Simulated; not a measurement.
# Zn4Re3: what a guessed cell relaxes into

The task: take a trial cell of Zn4Re3 to zero force and stress.

Method: DFT PBE, scalar-relativistic, plane waves, PAW.

## Step 1: The starting structure

It takes space group Im-3m (No. 229, cubic). The conventional cell has a = 5.955 Å, b = 5.955 Å, c = 5.955 Å, α = 90.00°, β = 90.00°, γ = 90.00°. Zn (site symmetry -3m) is surrounded by 6 Re at 2.58 Å. Re (site symmetry 4/mmm) has 8 Zn at 2.58 Å as nearest neighbours.

As a file:

```
CELL_PARAMETERS angstrom
-2.97749 2.97749 2.97749
2.97749 -2.97749 2.97749
2.97749 2.97749 -2.97749
ATOMIC_POSITIONS crystal
Zn 0.50000 0.50000 0.50000
Zn 0.00000 0.00000 0.50000
Zn 0.00000 0.50000 0.00000
Zn 0.50000 0.00000 0.00000
Re 0.00000 0.50000 0.50000
Re 0.50000 0.00000 0.50000
Re 0.50000 0.50000 0.00000
```

Recipe of the guess: random cell by space group and Wyckoff sites (Im-3m, No. 229). Lengths come from tabulated atomic sizes and are only a guess.

## Step 2: The guess as it stands, on a coarse mesh

File input.yaml:

```yaml
crystal:
  lattice:
    - [-2.97749422, 2.97749422, 2.97749422]
    - [2.97749422, -2.97749422, 2.97749422]
    - [2.97749422, 2.97749422, -2.97749422]
  atoms:
    - { symbol: Zn, position: [0.5, 0.5, 0.5] }
    - { symbol: Zn, position: [0.0, 0.0, 0.5] }
    - { symbol: Zn, position: [0.0, 0.5, 0.0] }
    - { symbol: Zn, position: [0.5, 0.0, 0.0] }
    - { symbol: Re, position: [0.0, 0.5, 0.5] }
    - { symbol: Re, position: [0.5, 0.0, 0.5] }
    - { symbol: Re, position: [0.5, 0.5, 0.0] }
basis:
  ecutwfc: 420
kpoints:
  mp_grid: { grid: [4, 4, 4] }
hamiltonian:
  xc: pbe
scf:
  occupations: { method: gaussian, width: 0.1 }
  lower_state_search: "off"
output:
  forces: true
  stress: true
  eigenvalues: true
```

The run is started by

```sh
dft run input.yaml --threads 1 --pin off --max-ram 2560MiB --backend cpu --events-out ev --progress --plain --runs-dir out
```

The program printed, shortened:

```text
Warning: RAYON_NUM_THREADS=1 ignored (pool sized by the plan → 1); use --threads N
[...]
Pseudopotentials: kind: paw
Pseudopotential: Zn, paw, valence charge 12, recommended cutoff 420 eV (normal), Zn.paw
Pseudopotential: Re, paw, valence charge 15, recommended cutoff 420 eV (normal), Re.paw
Functional definition: PBE
[...]
Crystal: 7 atoms, lattice volume = 105.588 Å³
Basis set: ecut = 420 eV, 2093 PW (Γ), exchange–correlation on 72×72×72 points (8 copies of the dense FFT grid, shifted against one another)
Bands: 56, of which v1, the nominal top of the filled ones, is band 47 counted from 1 (46 counted from 0)
Symmetry: 48 space group operations
Space group: Im-3m (ITA 229), of the structure as read, at distance tolerance 4.7e-5 Å
k-points: 8 of 64
[...]
SCF iter   1: F=—  HF=-45875.835895 eV  |F-HF|=—  |Δ(HF+E_count)|=         —  Δρ=1.20e-2  dr2=8.47e-2  ethr=1.77e-3  ⟨swp⟩=6.0  Hψ=1587  notcnv=0
[...]
SCF iter   7: F=-45875.815844 eV  HF=-45875.815844 eV  |F-HF|=1.71e-8  |Δ(HF+E_count)|=   1.27e-7  Δρ=4.52e-6  dr2=1.58e-8  ethr=1.08e-10  ⟨swp⟩=10.5  Hψ=2160  notcnv=0
[...]
SCF converged after 7 iterations
Free energy (F): -45875.815844 eV
[...]
E sigma→0 (E₀):  -45875.799642 eV
Entropy (-TS):   -0.032404 eV (-4.629 meV/atom)
Fermi energy:    15.885150 eV
[...]
--- Forces (eV/Å), atoms counted from 1 ---
  atom   1  Zn     0.00000000    -0.00000000     0.00000000
  atom   2  Zn     0.00000000     0.00000000    -0.00000000
  atom   3  Zn     0.00000000    -0.00000000     0.00000000
  atom   4  Zn     0.00000000    -0.00000000    -0.00000000
  atom   5  Re     0.00000000    -0.00000000     0.00000000
  atom   6  Re     0.00000000     0.00000000     0.00000000
  atom   7  Re     0.00000000    -0.00000000     0.00000000
[...]
--- Stress (GPa, compression-positive) ---
        7.039569      -0.000000       0.000000
        0.000000       7.039569       0.000000
        0.000000       0.000000       7.039569
  P = ⅓ Tr σ = 7.0396 GPa (70.396 kbar)
--- Band table (eV; the first three rows and the last of 8) ---
[...]
```

Wall time 2.2 s (1 thread of Intel Xeon at 2.80GHz (Skylake/Cascade Lake), shared host); peak memory 0.44 GiB.

From the probe: pressure 7.0 GPa, largest force 0.00 eV/Å, gap on this mesh none (metal). A cheap, loose relaxation comes first.

## Step 3: A loose first relaxation

input.yaml, as its differences from that of step 2:

```diff
@@ -26 +26,6 @@
   eigenvalues: true
+relax:
+  adjacent_minimum: "off"
+  f_tol: 0.04
+  max_steps: 70
+  cell: { stress_tol: 0.4 }
```

The run is started by

```sh
dft run input.yaml --threads 1 --pin off --max-ram 2560MiB --backend cpu --events-out ev --progress --plain --runs-dir out
```

The program printed:

```text
Warning: RAYON_NUM_THREADS=1 ignored (pool sized by the plan → 1); use --threads N
Engine: dft, x86_64-unknown-linux-gnu
[... 4 set-up lines as earlier in the session ...]
  parameter kappa = 0.804
  parameter beta = 0.06672455060314922
  exchange = pbe_x(kappa = kappa, mu = beta*pi^2/3)
  correlation = pbe_c(beta = beta)
Crystal: 7 atoms, lattice volume = 105.588 Å³
Basis set: ecut = 420 eV, 2093 PW (Γ), exchange–correlation on 72×72×72 points (8 copies of the dense FFT grid, shifted against one another)
Bands: 56, of which v1, the nominal top of the filled ones, is band 47 counted from 1 (46 counted from 0)
[... 2 set-up lines as earlier in the session ...]
k-points: 8 of 64
Non-local potential: Zn, projectors of the file, l = 0: 2, l = 1: 2, l = 2: 3, l = 3: 1
Non-local potential: Re, projectors of the file, l = 0: 3, l = 1: 2, l = 2: 2, l = 3: 1
PAW form: soft (Blöchl's): semilocal exchange-correlation on the pseudo side does not see the compensation charge
PAW one-centre angular grid: Zn, 590 points (default); XC on 64 Gauss nodes
PAW one-centre angular grid: Re, 590 points (default); XC on 64 Gauss nodes
Initial density: superposition of atomic densities (neutral atoms: chi_scale 0, normalization atom), corrected by the library's trained network
Initial wavefunctions: pseudopotential atomic-orbital guess
Functional: x = pbe(κ = 0.804, μ = 0.2195149727645171), c = pbe(β = 0.06672455060314922)
SCF iter   1: F=—  HF=-45875.835901 eV  |F-HF|=—  |Δ(HF+E_count)|=         —  Δρ=1.20e-2  dr2=8.47e-2  ethr=1.77e-3  ⟨swp⟩=6.0  Hψ=1587  notcnv=0
preconditioner: auto → LDOS  [metal: Δε(μ)=0.050 eV  Ē_g=8.225 eV  σ=0.100 eV  W_gap=0.27  n_scr=42 (ndim 8)  ℏωp=30.0 eV  f_vac=0.019  D(μ)=6.12/eV (n_scr^D=54)  β→1.0]
SCF iter   2: F=—  HF=-45875.828173 eV  |F-HF|=—  |Δ(HF+E_count)|=   7.73e-3  Δρ=7.07e-3  dr2=3.64e-2  ethr=9.11e-5  ⟨swp⟩=2.0  Hψ=889  notcnv=0  defer=20
SCF iter   3: F=—  HF=-45875.817910 eV  |F-HF|=—  |Δ(HF+E_count)|=   1.03e-2  Δρ=2.79e-3  dr2=4.76e-3  ethr=3.91e-5  ⟨swp⟩=2.0  Hψ=745  notcnv=0  defer=20
SCF iter   4: F=—  HF=-45875.815805 eV  |F-HF|=—  |Δ(HF+E_count)|=   2.11e-3  Δρ=5.47e-4  dr2=2.17e-4  ethr=5.12e-6  ⟨swp⟩=2.0  Hψ=690  notcnv=0  defer=6
SCF iter   5: F=—  HF=-45875.815806 eV  |F-HF|=—  |Δ(HF+E_count)|=   1.55e-6  Δρ=1.06e-4  dr2=8.62e-6  ethr=2.33e-7  ⟨swp⟩=2.1  Hψ=686  notcnv=0  defer=6
SCF iter   6: F=—  HF=-45875.815844 eV  |F-HF|=—  |Δ(HF+E_count)|=   3.79e-5  Δρ=2.18e-5  dr2=5.09e-7  ethr=9.27e-9  ⟨swp⟩=2.1  Hψ=729  notcnv=0  defer=6
SCF iter   7: F=-45875.815844 eV  HF=-45875.815844 eV  |F-HF|=1.71e-8  |Δ(HF+E_count)|=   1.26e-7  Δρ=4.52e-6  dr2=1.58e-8  ethr=1.08e-10  ⟨swp⟩=10.1  Hψ=2156  notcnv=0
SCF 1 converged in 7 iterations: F = -45875.815844 eV  dr2 = 1.58e-8
relax step   1: F+E_penalty+E_count = -45875.81584433 eV  Δ(F+E_penalty+E_count) = +0.000e0 eV  max|allowed force component| = 1.617e-28 eV/Å  Δτ_max = 0.0000 Å  P = +7.040 GPa  Ω = 105.588 Å³  (7 SCF iters, dr2 threshold 1.00e-7 eV, accepted)
Crystal: 7 atoms, lattice volume = 111.292 Å³
Basis set: ecut = 420 eV, 2171 PW (Γ), exchange–correlation on 72×72×72 points (8 copies of the dense FFT grid, shifted against one another)
Initial density: handed on by an earlier stage of this run
Initial wavefunctions: those handed on with the density
iter 1 solved again at ethr=4.44e-5 eV; its pass at ethr=3.10e-3 eV (dr2=4.13e-2 eV) is discarded
SCF iter   1: F=—  HF=-45875.893967 eV  |F-HF|=—  |Δ(HF+E_count)|=         —  Δρ=6.98e-3  dr2=4.41e-2  ethr=4.44e-5  ⟨swp⟩=2.0  Hψ=1983  notcnv=0
preconditioner: auto → LDOS  [insulator: Δε(μ)=0.140 eV  Ē_g=7.946 eV  σ=0.100 eV  W_gap=0.58  n_scr=42 (ndim 8)  ℏωp=29.2 eV  f_vac=0.026  D(μ)=6.92/eV (n_scr^D=78)  ε∞_Penn≈14.5  β→1.0]
SCF iter   2: F=—  HF=-45875.903662 eV  |F-HF|=—  |Δ(HF+E_count)|=   9.70e-3  Δρ=9.33e-3  dr2=5.28e-2  ethr=4.44e-5  ⟨swp⟩=2.0  Hψ=797  notcnv=0
SCF iter   3: F=—  HF=-45875.881800 eV  |F-HF|=—  |Δ(HF+E_count)|=   2.19e-2  Δρ=1.60e-3  dr2=1.51e-3  ethr=4.44e-5  ⟨swp⟩=2.0  Hψ=788  notcnv=0  defer=5
SCF iter   4: F=—  HF=-45875.881291 eV  |F-HF|=—  |Δ(HF+E_count)|=   5.09e-4  Δρ=2.32e-4  dr2=5.74e-5  ethr=1.62e-6  ⟨swp⟩=2.0  Hψ=698  notcnv=0  defer=5
SCF iter   5: F=—  HF=-45875.881313 eV  |F-HF|=—  |Δ(HF+E_count)|=   2.22e-5  Δρ=8.20e-5  dr2=4.31e-6  ethr=6.17e-8  ⟨swp⟩=2.0  Hψ=717  notcnv=0  defer=5
SCF iter   6: F=-45875.881315 eV  HF=-45875.881315 eV  |F-HF|=1.12e-7  |Δ(HF+E_count)|=   1.41e-6  Δρ=1.43e-5  dr2=2.45e-7  ethr=7.53e-10  ⟨swp⟩=9.0  Hψ=2197  notcnv=0
SCF 2 converged in 6 iterations: F = -45875.881315 eV  dr2 = 2.45e-7
relax step   2: F+E_penalty+E_count = -45875.88131470 eV  Δ(F+E_penalty+E_count) = -6.547e-2 eV  max|allowed force component| = 6.626e-29 eV/Å  Δτ_max = 0.0000 Å  P = -2.589 GPa  Ω = 111.292 Å³  energy of the carried Pulay correction = -5.244e-3 eV  (6 SCF iters, dr2 threshold 7.00e-7 eV, accepted)
Crystal: 7 atoms, lattice volume = 109.698 Å³
Basis set: ecut = 420 eV, 2123 PW (Γ), exchange–correlation on 72×72×72 points (8 copies of the dense FFT grid, shifted against one another)
iter 1 solved again at ethr=3.17e-6 eV; its pass at ethr=3.10e-3 eV (dr2=2.95e-3 eV) is discarded
SCF iter   1: F=—  HF=-45875.897525 eV  |F-HF|=—  |Δ(HF+E_count)|=         —  Δρ=1.85e-3  dr2=2.98e-3  ethr=3.17e-6  ⟨swp⟩=1.1  Hψ=1837  notcnv=0
preconditioner: auto → LDOS  [insulator: Δε(μ)=0.164 eV  Ē_g=7.919 eV  σ=0.100 eV  W_gap=0.67  n_scr=42 (ndim 8)  ℏωp=29.4 eV  f_vac=0.022  D(μ)=6.70/eV (n_scr^D=78)  ε∞_Penn≈14.8  β→1.0]
SCF iter   2: F=—  HF=-45875.898109 eV  |F-HF|=—  |Δ(HF+E_count)|=   5.83e-4  Δρ=2.36e-3  dr2=3.29e-3  ethr=3.17e-6  ⟨swp⟩=2.1  Hψ=751  notcnv=0
SCF iter   3: F=—  HF=-45875.896695 eV  |F-HF|=—  |Δ(HF+E_count)|=   1.41e-3  Δρ=3.25e-4  dr2=6.48e-5  ethr=3.17e-6  ⟨swp⟩=2.0  Hψ=640  notcnv=0
SCF iter   4: F=—  HF=-45875.896705 eV  |F-HF|=—  |Δ(HF+E_count)|=   1.02e-5  Δρ=6.13e-5  dr2=4.15e-6  ethr=6.97e-8  ⟨swp⟩=2.0  Hψ=723  notcnv=0
SCF iter   5: F=-45875.896705 eV  HF=-45875.896705 eV  |F-HF|=5.31e-8  |Δ(HF+E_count)|=   4.68e-7  Δρ=2.15e-5  dr2=3.09e-7  ethr=7.53e-10  ⟨swp⟩=6.5  Hψ=1908  notcnv=0
SCF 3 converged in 5 iterations: F = -45875.896705 eV  dr2 = 3.09e-7
relax step   3: F+E_penalty+E_count = -45875.89670521 eV  Δ(F+E_penalty+E_count) = -1.539e-2 eV  max|allowed force component| = 5.022e-29 eV/Å  Δτ_max = 0.0000 Å  P = -0.182 GPa  Ω = 109.698 Å³  energy of the carried Pulay correction = -3.807e-3 eV  (5 SCF iters, dr2 threshold 7.00e-7 eV, accepted)
Initial wavefunctions: pseudopotential atomic-orbital guess (no wavefunctions were taken with the density)
iter 1 solved again at ethr=2.61e-7 eV; its pass at ethr=3.10e-3 eV (dr2=2.42e-4 eV) is discarded
SCF iter   1: F=—  HF=-45875.898783 eV  |F-HF|=—  |Δ(HF+E_count)|=         —  Δρ=5.28e-4  dr2=8.90e-6  ethr=2.61e-7  ⟨swp⟩=3.6  Hψ=2772  notcnv=0
preconditioner: auto → LDOS  [insulator: Δε(μ)=0.161 eV  Ē_g=7.942 eV  σ=0.100 eV  W_gap=0.66  n_scr=42 (ndim 8)  ℏωp=29.4 eV  f_vac=0.023  D(μ)=6.71/eV (n_scr^D=78)  ε∞_Penn≈14.8  β→1.0]
SCF iter   2: F=—  HF=-45875.900455 eV  |F-HF|=—  |Δ(HF+E_count)|=   1.67e-3  Δρ=1.40e-4  dr2=1.33e-5  ethr=9.57e-9  ⟨swp⟩=3.1  Hψ=900  notcnv=0
SCF iter   3: F=—  HF=-45875.900446 eV  |F-HF|=—  |Δ(HF+E_count)|=   8.85e-6  Δρ=1.21e-4  dr2=8.50e-6  ethr=9.57e-9  ⟨swp⟩=2.1  Hψ=726  notcnv=0
SCF iter   4: F=—  HF=-45875.900444 eV  |F-HF|=—  |Δ(HF+E_count)|=   2.19e-6  Δρ=4.13e-5  dr2=9.94e-7  ethr=9.14e-9  ⟨swp⟩=2.0  Hψ=614  notcnv=0
SCF iter   5: F=—  HF=-45875.900448 eV  |F-HF|=—  |Δ(HF+E_count)|=   3.86e-6  Δρ=1.02e-5  dr2=6.09e-8  ethr=1.07e-9  ⟨swp⟩=2.0  Hψ=619  notcnv=0
SCF iter   6: F=-45875.900448 eV  HF=-45875.900448 eV  |F-HF|=1.54e-9  |Δ(HF+E_count)|=   2.61e-8  Δρ=1.31e-6  dr2=1.07e-9  ethr=4.82e-12  ⟨swp⟩=4.2  Hψ=2054  notcnv=0
SCF 4 converged in 6 iterations: F = -45875.900448 eV  dr2 = 1.07e-9
relax step   4: F+E_penalty+E_count = -45875.90044787 eV  Δ(F+E_penalty+E_count) = -3.743e-3 eV  max|allowed force component| = 5.988e-29 eV/Å  Δτ_max = 0.0000 Å  P = -0.184 GPa  Ω = 109.698 Å³  stress off target by 1.84e-1 GPa  SCF on the basis re-selected at this cell (its energy is not comparable with the rows above)  (6 SCF iters)
basis re-selected at this cell: Δ(F+E_penalty+E_count) = -3.743e-3 eV, ΔP = -0.002 GPa vs the last step (what re-selecting the basis moved, of the pressure what is left beyond the Pulay correction that the steps carried, after the strain that the cell walked since its last selection, with what the two solves' SCF thresholds leave and, on support functions, any second-order correction that the steps lacked; it is no measure of the basis error at this ecutwfc). This SCF's stress stands 1.84e-1 GPa from its target on what of the cell is left free (relax.cell.stress_tol is 4.00e-1 GPa) and its largest allowed force component is 5.99e-29 eV/Å (relax.f_tol is 4.00e-2 eV/Å): within both
SCF converged after 6 iterations
Free energy (F): -45875.900448 eV
Harris-Foulkes:  -45875.900448 eV  (|F-HF|=1.54e-9)
Internal energy: -45875.866863 eV  (E = F + TS)
E sigma→0 (E₀):  -45875.883655 eV
Entropy (-TS):   -0.033585 eV (-4.798 meV/atom)
Fermi energy:    15.127963 eV
--- Per-component energies (eV) ---
  E_band       = -184.802187
  E_kinetic    = 2141.471100
  E_local      = -9347.087154  (includes V_loc(G=0)·N_el)
  E_nonlocal   = 2585.266960
  E_hartree    = 3766.798457
  E_xc         = -1760.886289
  E_vxc        = -1120.621195  (∫ρ·V_xc dr)
  E_paw        = -33266.024237  (= ΣΔE_a)
  E_vpaw       = -1977.431043  (= ΣTr[D̂ρ^β])
  E_aug_tail   = -0.001482  (compensation charges beyond the density's cutoff)
  E_ewald      = -9995.404218
  E_smearing   = -0.033585  (= −TS)
  E_closure    = 0.000000  (closes the sum)
  Σ components = -45875.900448   (vs F -45875.900448, Δ=0.00e0)
--- Forces (eV/Å), atoms counted from 1 ---
  atom   1  Zn     0.00000000    -0.00000000     0.00000000
  atom   2  Zn     0.00000000    -0.00000000    -0.00000000
  atom   3  Zn     0.00000000    -0.00000000    -0.00000000
  atom   4  Zn     0.00000000    -0.00000000    -0.00000000
  atom   5  Re     0.00000000    -0.00000000     0.00000000
  atom   6  Re     0.00000000     0.00000000    -0.00000000
  atom   7  Re     0.00000000    -0.00000000    -0.00000000
  max |Σ_I F_I| component: 4.85e-28 eV/Å
--- Stress (GPa, compression-positive) ---
       -0.183846      -0.000000       0.000000
        0.000000      -0.183846       0.000000
        0.000000       0.000000      -0.183846
  P = ⅓ Tr σ = -0.1838 GPa (-1.838 kbar)
--- Band table (eV; the first three rows and the last of 8) ---
  k-point 0: bands = ["-64.5330", "-64.5158", "-64.5158", "-26.6624", "-26.6624", "-26.6624", "-26.4025", "-26.4025", "-26.4025", "-26.2231", "-26.2231", "-26.2231", "5.3868", "7.2720", "7.2720", "7.4867", "7.4867", "7.4867", "7.7054", "7.7054", "7.8613", "7.8613", "7.8613", "7.8649", "8.0869", "8.0869", "8.0869", "8.3724", "8.3724", "8.3724", "8.6189", "8.6189", "8.6189", "10.7219", "10.7219", "10.7219", "12.6225", "12.6225", "13.6716", "14.3917", "14.3917", "14.3917", "15.2775", "15.2775", "15.2775", "15.4806", "15.4806", "15.5863", "15.5863", "15.5863", "16.2226", "16.2226", "16.2226", "18.0122", "20.7261", "20.7261"]
  k-point 1: bands = ["-64.5308", "-64.5180", "-64.5158", "-26.6633", "-26.6261", "-26.6245", "-26.4424", "-26.4406", "-26.4019", "-26.2253", "-26.2244", "-26.2230", "5.9782", "7.3974", "7.4465", "7.6016", "7.6656", "7.7056", "7.7956", "7.7968", "7.9181", "7.9185", "7.9609", "7.9924", "8.0863", "8.0945", "8.1606", "8.3245", "8.3569", "8.3659", "8.4594", "8.5354", "8.5362", "10.3576", "10.5723", "10.8599", "12.0889", "12.3169", "13.1866", "13.2876", "13.3034", "13.4617", "14.1162", "14.1840", "14.6967", "15.3805", "15.5425", "15.6844", "15.9624", "16.6103", "16.7464", "17.1165", "17.6079", "18.5632", "20.7537", "21.3617"]
  k-point 2: bands = ["-64.5272", "-64.5215", "-64.5159", "-26.6642", "-26.5371", "-26.5351", "-26.5331", "-26.5322", "-26.4014", "-26.2274", "-26.2258", "-26.2229", "7.0158", "7.3996", "7.6494", "7.7263", "7.8750", "7.9498", "7.9531", "7.9858", "8.0253", "8.0524", "8.0683", "8.1199", "8.1503", "8.1546", "8.1697", "8.2200", "8.2672", "8.2861", "8.3886", "8.4361", "8.6212", "8.8039", "10.4375", "11.1774", "11.5412", "12.0565", "12.3250", "12.3521", "13.5227", "13.5250", "13.5606", "13.8912", "14.0643", "14.7277", "15.0915", "15.5605", "16.0317", "16.9548", "17.0498", "17.9458", "18.6189", "18.9618", "20.1629", "20.7525"]
  k-point 7: bands = ["-64.5272", "-64.5272", "-64.5102", "-26.6670", "-26.6670", "-26.6670", "-26.4018", "-26.4018", "-26.4018", "-26.2257", "-26.2257", "-26.2257", "7.8557", "7.8557", "7.8557", "7.9044", "7.9044", "7.9044", "8.0204", "8.0204", "8.0204", "8.1704", "8.1704", "8.1704", "8.2732", "8.2732", "8.2732", "8.3366", "8.3366", "8.4775", "8.6309", "8.6309", "8.9540", "8.9540", "10.8646", "10.9143", "10.9143", "10.9143", "11.2608", "11.2608", "11.2608", "12.1380", "14.0622", "14.0622", "14.0622", "14.6921", "14.6921", "15.5939", "15.5939", "15.5939", "18.0351", "18.3225", "18.3225", "19.1489", "21.9430", "21.9430"]
--- Relaxed structure (3 steps of the walk, 3 accepted, 1 SCFs on fresh bases) ---
  F+E_penalty+E_count = -45875.90044787 eV   max|allowed force component| = 5.988e-29 eV/Å   (the final SCF, on the basis selected at the relaxed cell)
  cell:  # Å, volume = 109.6983 Å³
    - [-3.0156434262275233, 3.0156434262275233, 3.0156434262275233]
    - [3.0156434262275233, -3.0156434262275233, 3.0156434262275233]
    - [3.0156434262275233, 3.0156434262275233, -3.0156434262275233]
  atoms:
    - { symbol: Zn, position: [0.5, 0.5, 0.5] }
    - { symbol: Zn, position: [0.0, 0.0, 0.5] }
    - { symbol: Zn, position: [0.0, 0.5, 0.0] }
    - { symbol: Zn, position: [0.5, 0.0, 0.0] }
    - { symbol: Re, position: [4.472734518626765e-34, 0.5, 0.5] }
    - { symbol: Re, position: [0.5, -6.916218135376757e-34, 0.5] }
    - { symbol: Re, position: [0.5, 0.5, -7.350984420155498e-34] }
```

It took 9.1 s on 1 thread of Intel Xeon at 2.80GHz (Skylake/Cascade Lake), shared host; peak memory 0.43 GiB.

Relaxation path:

| step | energy from step 1 (eV/cell) | largest force component (eV/Å) | pressure (GPa) | volume (Å³) |
| --- | --- | --- | --- | --- |
| 1 | 0.0000 | 0.0000 | 7.04 | 105.59 |
| 2 | -0.0655 | 0.0000 | -2.59 | 111.29 |
| 3 | -0.0809 | 0.0000 | -0.18 | 109.70 |
| 4 | -0.0846 | 0.0000 | -0.18 | 109.70 |

Step 1 is the start. Step 4 repeats the geometry before it on a plane-wave basis chosen anew for that cell, so its energy need not be comparable with the rows above.

Lengths and angles in the start's conventional setting:

|  | before | after | change |
| --- | --- | --- | --- |
| a (Å) | 5.955 | 6.031 | +1.3 % |
| b (Å) | 5.955 | 6.031 | +1.3 % |
| c (Å) | 5.955 | 6.031 | +1.3 % |
| volume (Å³/atom) | 15.08 | 15.67 | +3.9 % |
| shortest distance (Å) | 2.579 | 2.612 | +1.3 % |
| space group (0.01 Å) | Im-3m | Im-3m | same |

The run keeps the 48 symmetry operations of the start, so it could not have lowered the symmetry.

(Continued in part 2 of 2.)
